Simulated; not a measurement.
**GeH5O2 radical: a reaction over two bond lengths**

A grid of calculations on the system GeH₄ + HO₂, spin multiplicity 2, to see where the energy is lowest and how it rises around there.

Program: an electronic-structure code. Level of theory: UKS PBE0-D4/def2-SVP. These are calculated values, not measurements.

**1. Reference run: GeH5O2 radical, relaxed**

File input.yaml:

```yaml
crystal:
  periodic: [false, false, false]
  atoms:
    - { symbol: H, position_ang: [-0.420223, 0.575819, -0.414834] }
    - { symbol: Ge, position_ang: [1.352168, 0.180941, 0.402295] }
    - { symbol: O, position_ang: [-1.680427, 0.64299, -0.544736] }
    - { symbol: O, position_ang: [-2.092405, -0.592865, -1.041277] }
    - { symbol: H, position_ang: [1.844243, 1.426921, 1.187468] }
    - { symbol: H, position_ang: [1.128999, -1.012792, 1.371867] }
    - { symbol: H, position_ang: [2.363801, -0.205538, -0.711115] }
    - { symbol: H, position_ang: [-2.496156, -1.015476, -0.249569] }
magnetization:
  spin_polarized: true
  initial_magnetization: 1
basis:
  gaussian: { orbitals: def2-SVP }
hamiltonian:
  xc: pbe0
  dispersion: d4
output:
  forces: true
relax:
  f_tol: 0.02
  max_steps: 120
  constraints: [{ distance: [0, 2] }, { distance: [0, 1] }]
  escape_saddle: false
```

The run is started by

```console
$ dft run input.yaml --threads 1 --pin off --max-ram 2560MiB --backend cpu --events-out ev --progress --plain --runs-dir out
```

What it wrote:

```text
Warning: RAYON_NUM_THREADS=1 ignored (pool sized by the plan → 1); use --threads N
The last accepted step is kept in <dir> (removed where the run ends without a failure and the disk answers)
Engine: dft, aarch64-unknown-linux-gnu
Functional definition: PBE0
  parameter a = 0.25
  parameter kappa = 0.804
  parameter beta = 0.06672455060314922
  exchange = (1 - a)*pbe_x(kappa = kappa, mu = beta*pi^2/3) + a*exact_x
  correlation = pbe_c(beta = beta)
909 factors; integrals over basis functions are off by at most 3.9e-4 eV
mean field evaluation 1: about -60664.5919 eV, gradient 2.4e1 eV
mean field evaluation 2: about -60660.9052 eV, gradient 3.7e1 eV
mean field evaluation 4: about -60666.7149 eV, gradient 8.7e-1 eV
mean field evaluation 8: about -60666.7414 eV, gradient 1.2e-1 eV
mean field evaluation 16: about -60666.7415 eV, gradient 2.9e-4 eV
mean field -60666.74153747 eV, -2229.4616301078 hartree, gradient 8.7e-5 eV, S^2 0.760386; 0 other end points of the search recorded, 0 dependent functions left out
the calculation of the forces begins
reference -60666.74156112 eV, -2229.4616309768 hartree; 27, 26 occupied and 58, 59 virtual orbitals, 909 factors
relax step   1: F+E_penalty+E_count = -60666.81881921 eV  Δ(F+E_penalty+E_count) = +0.000e0 eV  max|allowed force component| = 8.341e-1 eV/Å  Δτ_max = 0.0000 Å  (31 SCF iters, accepted)
  distance H 0 - O 2 held at 1.268661 Å   reaction = +1.8791e0 eV/Å
  distance H 0 - Ge 1 held at 1.991230 Å   reaction = +5.7888e-1 eV/Å
these checks for a lower state are left out or cut short: starts, cluster_reference, orbital_swaps, neighbouring_geometries, increment
909 factors; integrals over basis functions are off by at most 3.9e-4 eV
mean field -60666.76134057 eV, -2229.4623578582 hartree, gradient 2.3e-5 eV, S^2 0.760386; 0 other end points of the search recorded, 0 dependent functions left out
the calculation of the forces begins
reference -60666.76136407 eV, -2229.4623587216 hartree; 27, 26 occupied and 58, 59 virtual orbitals, 909 factors
relax step   2: F+E_penalty+E_count = -60666.83909247 eV  Δ(F+E_penalty+E_count) = -2.027e-2 eV  max|allowed force component| = 3.493e-1 eV/Å  Δτ_max = 0.0600 Å  (35 SCF iters, accepted)
  distance H 0 - O 2 held at 1.268661 Å   reaction = +2.0637e0 eV/Å
  distance H 0 - Ge 1 held at 1.991230 Å   reaction = +8.2263e-1 eV/Å
these checks for a lower state are left out or cut short: starts, cluster_reference, orbital_swaps, neighbouring_geometries, increment
909 factors; integrals over basis functions are off by at most 3.8e-4 eV
mean field evaluation 32: about -60666.7651 eV, gradient 2.2e-5 eV
mean field -60666.76511878 eV, -2229.4624967047 hartree, gradient 2.2e-5 eV, S^2 0.760450; 0 other end points of the search recorded, 0 dependent functions left out
the calculation of the forces begins
reference -60666.76514228 eV, -2229.4624975684 hartree; 27, 26 occupied and 58, 59 virtual orbitals, 909 factors
relax step   3: F+E_penalty+E_count = -60666.84285654 eV  Δ(F+E_penalty+E_count) = -3.764e-3 eV  max|allowed force component| = 1.173e-1 eV/Å  Δτ_max = 0.0145 Å  (37 SCF iters, accepted)
  distance H 0 - O 2 held at 1.268661 Å   reaction = +2.0695e0 eV/Å
  distance H 0 - Ge 1 held at 1.991230 Å   reaction = +8.9200e-1 eV/Å
these checks for a lower state are left out or cut short: starts, cluster_reference, orbital_swaps, neighbouring_geometries, increment
909 factors; integrals over basis functions are off by at most 3.8e-4 eV
mean field -60666.76604609 eV, -2229.4625307830 hartree, gradient 2.0e-5 eV, S^2 0.760493; 0 other end points of the search recorded, 0 dependent functions left out
the calculation of the forces begins
reference -60666.76606959 eV, -2229.4625316464 hartree; 27, 26 occupied and 58, 59 virtual orbitals, 909 factors
relax step   4: F+E_penalty+E_count = -60666.84379930 eV  Δ(F+E_penalty+E_count) = -9.428e-4 eV  max|allowed force component| = 3.274e-2 eV/Å  Δτ_max = 0.0170 Å  (36 SCF iters, accepted)
  distance H 0 - O 2 held at 1.268661 Å   reaction = +2.0451e0 eV/Å
  distance H 0 - Ge 1 held at 1.991230 Å   reaction = +8.9458e-1 eV/Å
these checks for a lower state are left out or cut short: starts, cluster_reference, orbital_swaps, neighbouring_geometries, increment
909 factors; integrals over basis functions are off by at most 3.8e-4 eV
mean field -60666.76684832 eV, -2229.4625602643 hartree, gradient 1.8e-5 eV, S^2 0.760529; 0 other end points of the search recorded, 0 dependent functions left out
the calculation of the forces begins
reference -60666.76687183 eV, -2229.4625611284 hartree; 27, 26 occupied and 58, 59 virtual orbitals, 909 factors
relax step   5: F+E_penalty+E_count = -60666.84455177 eV  Δ(F+E_penalty+E_count) = -7.525e-4 eV  max|allowed force component| = 3.772e-2 eV/Å  Δτ_max = 0.0306 Å  (36 SCF iters, accepted)
  distance H 0 - O 2 held at 1.268661 Å   reaction = +2.0248e0 eV/Å
  distance H 0 - Ge 1 held at 1.991230 Å   reaction = +8.8359e-1 eV/Å
these checks for a lower state are left out or cut short: starts, cluster_reference, orbital_swaps, neighbouring_geometries, increment
909 factors; integrals over basis functions are off by at most 3.8e-4 eV
mean field -60666.76693701 eV, -2229.4625635235 hartree, gradient 1.0e-5 eV, S^2 0.760536; 0 other end points of the search recorded, 0 dependent functions left out
the calculation of the forces begins
reference -60666.76696054 eV, -2229.4625643882 hartree; 27, 26 occupied and 58, 59 virtual orbitals, 909 factors
relax step   6: F+E_penalty+E_count = -60666.84472961 eV  Δ(F+E_penalty+E_count) = -1.778e-4 eV  max|allowed force component| = 5.557e-2 eV/Å  Δτ_max = 0.0386 Å  (37 SCF iters, accepted)
  distance H 0 - O 2 held at 1.268661 Å   reaction = +2.0189e0 eV/Å
  distance H 0 - Ge 1 held at 1.991230 Å   reaction = +8.7631e-1 eV/Å
these checks for a lower state are left out or cut short: starts, cluster_reference, orbital_swaps, neighbouring_geometries, increment
909 factors; integrals over basis functions are off by at most 3.8e-4 eV
mean field -60666.76731369 eV, -2229.4625773662 hartree, gradient 1.7e-5 eV, S^2 0.760537; 0 other end points of the search recorded, 0 dependent functions left out
the calculation of the forces begins
reference -60666.76733723 eV, -2229.4625782312 hartree; 27, 26 occupied and 58, 59 virtual orbitals, 909 factors
relax step   7: F+E_penalty+E_count = -60666.84500766 eV  Δ(F+E_penalty+E_count) = -2.780e-4 eV  max|allowed force component| = 4.706e-3 eV/Å  Δτ_max = 0.0154 Å  (36 SCF iters, accepted)
  distance H 0 - O 2 held at 1.268661 Å   reaction = +2.0324e0 eV/Å
  distance H 0 - Ge 1 held at 1.991230 Å   reaction = +8.9008e-1 eV/Å
909 factors; integrals over basis functions are off by at most 3.8e-4 eV
mean field evaluation 64: about -60664.5758 eV, gradient 2.4e1 eV
mean field -60666.76731369 eV, -2229.4625773662 hartree, gradient 1.7e-5 eV, S^2 0.760537; 1 other end points of the search recorded, 0 dependent functions left out
the calculation of the forces begins
reference -60666.76733723 eV, -2229.4625782312 hartree; 27, 26 occupied and 58, 59 virtual orbitals, 909 factors
Total energy: -60666.84503120 eV, -2229.4654334320 hartree
Atom 0 at    -0.445013     0.585991    -0.340448 Å, force    -1.169591    -0.092486    -0.148930 eV/Å
Atom 1 at     1.348244     0.174728     0.421189 Å, force    -0.802341     0.183384    -0.338846 eV/Å
Atom 2 at    -1.674579     0.644022    -0.647531 Å, force     1.969924    -0.088516     0.489277 eV/Å
Atom 3 at    -2.034964    -0.622032    -1.021946 Å, force    -0.002070    -0.000291     0.004706 eV/Å
Atom 4 at     1.850670     1.407115     1.192458 Å, force     0.000786    -0.000735    -0.000554 eV/Å
Atom 5 at     1.133045    -1.022223     1.365276 Å, force     0.000748     0.002526    -0.001366 eV/Å
Atom 6 at     2.286500    -0.190096    -0.741009 Å, force     0.001149    -0.001079    -0.000199 eV/Å
Atom 7 at    -2.463902    -0.977504    -0.227890 Å, force     0.001394    -0.002802    -0.004088 eV/Å
Dipole moment:     0.128371    -0.222987     0.358198 e Å
```

It took 35 s on 1 thread of Arm Neoverse V2, shared host; peak memory 0.23 GiB.

Along the way:

```
step  energy from step 1 (eV)  largest force component (eV/Å)
   1                   0.0000                          0.8341
   2                  -0.0203                          0.3493
   3                  -0.0240                          0.1173
   4                  -0.0250                          0.0327
   5                  -0.0257                          0.0377
   6                  -0.0259                          0.0556
   7                  -0.0262                          0.0047
```

Close pairs (by a distance rule), those that changed most:

```csv
bond,before (Å),after (Å),change (Å)
O3–O4,1.394,1.369,-0.026
Ge2–H7,1.553,1.538,-0.016
Ge2–H5,1.553,1.538,-0.015
Ge2–H6,1.554,1.540,-0.014
O4–H8,0.984,0.970,-0.014
H1–O3,1.269,1.269,+0.000
```

**2. The grid**

- distance H1–O3 (bond that forms): 7 values from 0.873 to 2.073 Å
- distance H1–Ge2 (bond that breaks): 7 values from 1.359 to 2.859 Å

Relaxed at each point: all other coordinates. Energies count from a guessed transition structure relaxed with its forming and breaking bonds held. Points are written as (first, second).

Of the runs on the grid, 3 are shown in the steps below; the others differ only in the two coordinates.

**3. Point (1.596 Å, 1.519 Å)**

File input.yaml:

```yaml
crystal:
  periodic: [false, false, false]
  atoms:
    - { symbol: H, position_ang: [-0.150204, 0.491185, -0.186507] }
    - { symbol: Ge, position_ang: [1.234591, 0.217546, 0.374587] }
    - { symbol: O, position_ang: [-1.67365, 0.571998, -0.655332] }
    - { symbol: O, position_ang: [-2.175268, -0.573972, -1.067365] }
    - { symbol: H, position_ang: [1.852279, 1.392917, 1.151422] }
    - { symbol: H, position_ang: [1.244056, -0.958016, 1.369792] }
    - { symbol: H, position_ang: [2.282988, -0.156978, -0.686678] }
    - { symbol: H, position_ang: [-2.61479, -0.984677, -0.299819] }
magnetization:
  spin_polarized: true
  initial_magnetization: 1
basis:
  gaussian: { orbitals: def2-SVP }
hamiltonian:
  xc: pbe0
  dispersion: d4
output:
  forces: true
relax:
  f_tol: 0.02
  max_steps: 50
  escape_saddle: false
  constraints: [{ distance: [0, 2] }, { distance: [0, 1] }]
```

The run is started by

```console
$ dft run input.yaml --threads 1 --pin off --max-ram 2560MiB --backend cpu --events-out ev --progress --plain --runs-dir out
```

What it wrote:

```text
Warning: RAYON_NUM_THREADS=1 ignored (pool sized by the plan → 1); use --threads N
[... 8 set-up lines as earlier in the session ...]
908 factors; integrals over basis functions are off by at most 2.6e-4 eV
mean field evaluation 1: about -60665.8442 eV, gradient 1.8e1 eV
mean field evaluation 2: about -60666.1799 eV, gradient 1.6e1 eV
mean field evaluation 4: about -60667.0289 eV, gradient 1.6e0 eV
mean field evaluation 8: about -60667.0590 eV, gradient 8.1e-2 eV
mean field evaluation 16: about -60667.0590 eV, gradient 4.9e-4 eV
mean field -60667.05904033 eV, -2229.4732981224 hartree, gradient 3.8e-5 eV, S^2 0.753861; 2 other end points of the search recorded, 0 dependent functions left out
the calculation of the forces begins
reference -60667.05906441 eV, -2229.4732990075 hartree; 27, 26 occupied and 58, 59 virtual orbitals, 908 factors
relax step   1: F+E_penalty+E_count = -60667.13221856 eV  Δ(F+E_penalty+E_count) = +0.000e0 eV  max|allowed force component| = 2.162e-1 eV/Å  Δτ_max = 0.0000 Å  (45 SCF iters, accepted)
  distance H 0 - O 2 held at 1.596000 Å   reaction = -1.2013e0 eV/Å
  distance H 0 - Ge 1 held at 1.519000 Å   reaction = -1.2325e0 eV/Å
these checks for a lower state are left out or cut short: starts, cluster_reference, orbital_swaps, neighbouring_geometries, increment
908 factors; integrals over basis functions are off by at most 2.9e-4 eV
mean field -60667.08944445 eV, -2229.4744154533 hartree, gradient 1.9e-5 eV, S^2 0.753881; 0 other end points of the search recorded, 0 dependent functions left out
the calculation of the forces begins
reference -60667.08946843 eV, -2229.4744163346 hartree; 27, 26 occupied and 58, 59 virtual orbitals, 908 factors
relax step   2: F+E_penalty+E_count = -60667.16332410 eV  Δ(F+E_penalty+E_count) = -3.111e-2 eV  max|allowed force component| = 1.281e-1 eV/Å  Δτ_max = 0.0881 Å  (38 SCF iters, accepted)
  distance H 0 - O 2 held at 1.596000 Å   reaction = -9.0868e-1 eV/Å
  distance H 0 - Ge 1 held at 1.519000 Å   reaction = -8.9221e-1 eV/Å
these checks for a lower state are left out or cut short: starts, cluster_reference, orbital_swaps, neighbouring_geometries, increment
908 factors; integrals over basis functions are off by at most 2.8e-4 eV
mean field evaluation 32: about -60667.0431 eV, gradient 2.1e0 eV
mean field -60667.09343610 eV, -2229.4745621439 hartree, gradient 1.2e-5 eV, S^2 0.753898; 0 other end points of the search recorded, 0 dependent functions left out
the calculation of the forces begins
reference -60667.09345998 eV, -2229.4745630215 hartree; 27, 26 occupied and 58, 59 virtual orbitals, 908 factors
relax step   3: F+E_penalty+E_count = -60667.16726791 eV  Δ(F+E_penalty+E_count) = -3.944e-3 eV  max|allowed force component| = 1.439e-1 eV/Å  Δτ_max = 0.0475 Å  (39 SCF iters, accepted)
  distance H 0 - O 2 held at 1.596000 Å   reaction = -9.3721e-1 eV/Å
  distance H 0 - Ge 1 held at 1.519000 Å   reaction = -9.2421e-1 eV/Å
these checks for a lower state are left out or cut short: starts, cluster_reference, orbital_swaps, neighbouring_geometries, increment
908 factors; integrals over basis functions are off by at most 2.9e-4 eV
mean field -60667.09383360 eV, -2229.4745767515 hartree, gradient 1.9e-5 eV, S^2 0.753899; 0 other end points of the search recorded, 0 dependent functions left out
the calculation of the forces begins
reference -60667.09385751 eV, -2229.4745776302 hartree; 27, 26 occupied and 58, 59 virtual orbitals, 908 factors
relax step   4: F+E_penalty+E_count = -60667.16778199 eV  Δ(F+E_penalty+E_count) = -5.141e-4 eV  max|allowed force component| = 1.101e-1 eV/Å  Δτ_max = 0.0190 Å  (39 SCF iters, accepted)
  distance H 0 - O 2 held at 1.596000 Å   reaction = -9.2005e-1 eV/Å
  distance H 0 - Ge 1 held at 1.519000 Å   reaction = -9.1142e-1 eV/Å
these checks for a lower state are left out or cut short: starts, cluster_reference, orbital_swaps, neighbouring_geometries, increment
908 factors; integrals over basis functions are off by at most 2.9e-4 eV
mean field -60667.09400196 eV, -2229.4745829388 hartree, gradient 1.2e-5 eV, S^2 0.753900; 0 other end points of the search recorded, 0 dependent functions left out
the calculation of the forces begins
reference -60667.09402587 eV, -2229.4745838173 hartree; 27, 26 occupied and 58, 59 virtual orbitals, 908 factors
relax step   5: F+E_penalty+E_count = -60667.16795328 eV  Δ(F+E_penalty+E_count) = -1.713e-4 eV  max|allowed force component| = 6.903e-2 eV/Å  Δτ_max = 0.0032 Å  (32 SCF iters, accepted)
  distance H 0 - O 2 held at 1.596000 Å   reaction = -9.1607e-1 eV/Å
  distance H 0 - Ge 1 held at 1.519000 Å   reaction = -9.0505e-1 eV/Å
these checks for a lower state are left out or cut short: starts, cluster_reference, orbital_swaps, neighbouring_geometries, increment
908 factors; integrals over basis functions are off by at most 2.9e-4 eV
mean field -60667.09409460 eV, -2229.4745863432 hartree, gradient 1.4e-5 eV, S^2 0.753900; 0 other end points of the search recorded, 0 dependent functions left out
the calculation of the forces begins
reference -60667.09411851 eV, -2229.4745872217 hartree; 27, 26 occupied and 58, 59 virtual orbitals, 908 factors
relax step   6: F+E_penalty+E_count = -60667.16805709 eV  Δ(F+E_penalty+E_count) = -1.038e-4 eV  max|allowed force component| = 7.337e-3 eV/Å  Δτ_max = 0.0057 Å  (32 SCF iters, accepted)
  distance H 0 - O 2 held at 1.596000 Å   reaction = -9.1484e-1 eV/Å
  distance H 0 - Ge 1 held at 1.519000 Å   reaction = -9.0496e-1 eV/Å
908 factors; integrals over basis functions are off by at most 2.9e-4 eV
mean field evaluation 64: about -60667.0720 eV, gradient 5.7e-1 eV
mean field -60667.09409460 eV, -2229.4745863432 hartree, gradient 1.4e-5 eV, S^2 0.753900; 3 other end points of the search recorded, 0 dependent functions left out
the calculation of the forces begins
reference -60667.09411851 eV, -2229.4745872217 hartree; 27, 26 occupied and 58, 59 virtual orbitals, 908 factors
Total energy: -60667.16808099 eV, -2229.4773052931 hartree
Atom 0 at    -0.130290     0.482266    -0.178104 Å, force     0.050002     0.107902    -0.066469 eV/Å
Atom 1 at     1.251377     0.199303     0.386069 Å, force     0.823833    -0.170015     0.336355 eV/Å
Atom 2 at    -1.651773     0.587581    -0.648435 Å, force    -0.869681     0.067704    -0.272499 eV/Å
Atom 3 at    -2.110312    -0.576942    -1.052390 Å, force    -0.000343    -0.001039     0.006463 eV/Å
Atom 4 at     1.791018     1.424854     1.145674 Å, force    -0.000681    -0.000214    -0.000450 eV/Å
Atom 5 at     1.173959    -0.987485     1.367839 Å, force    -0.000639     0.000648    -0.000842 eV/Å
Atom 6 at     2.233177    -0.162877    -0.742760 Å, force    -0.000745     0.000478     0.000427 eV/Å
Atom 7 at    -2.557154    -0.966697    -0.277793 Å, force    -0.001746    -0.005464    -0.002985 eV/Å
Dipole moment:    -0.288261    -0.272960     0.211129 e Å
```

Wall time 31 s (1 thread of Arm Neoverse V2, shared host); peak memory 0.23 GiB.

Step by step:

```csv
step,energy from step 1 (eV),largest force component (eV/Å)
1,0.0000,0.2162
2,-0.0311,0.1281
3,-0.0350,0.1439
4,-0.0356,0.1101
5,-0.0357,0.0690
6,-0.0358,0.0073
```

Distances of close pairs at the start and the end, largest changes first:

```csv
bond,before (Å),after (Å),change (Å)
O3–O4,1.317,1.315,-0.002
Ge2–H6,1.540,1.542,+0.002
Ge2–H5,1.538,1.540,+0.001
Ge2–H7,1.538,1.539,+0.001
O4–H8,0.975,0.975,+0.000
H1–Ge2,1.519,1.519,+0.000
```

On the map this point reads −0.32 eV.

(Continued in part 2 of 2.)
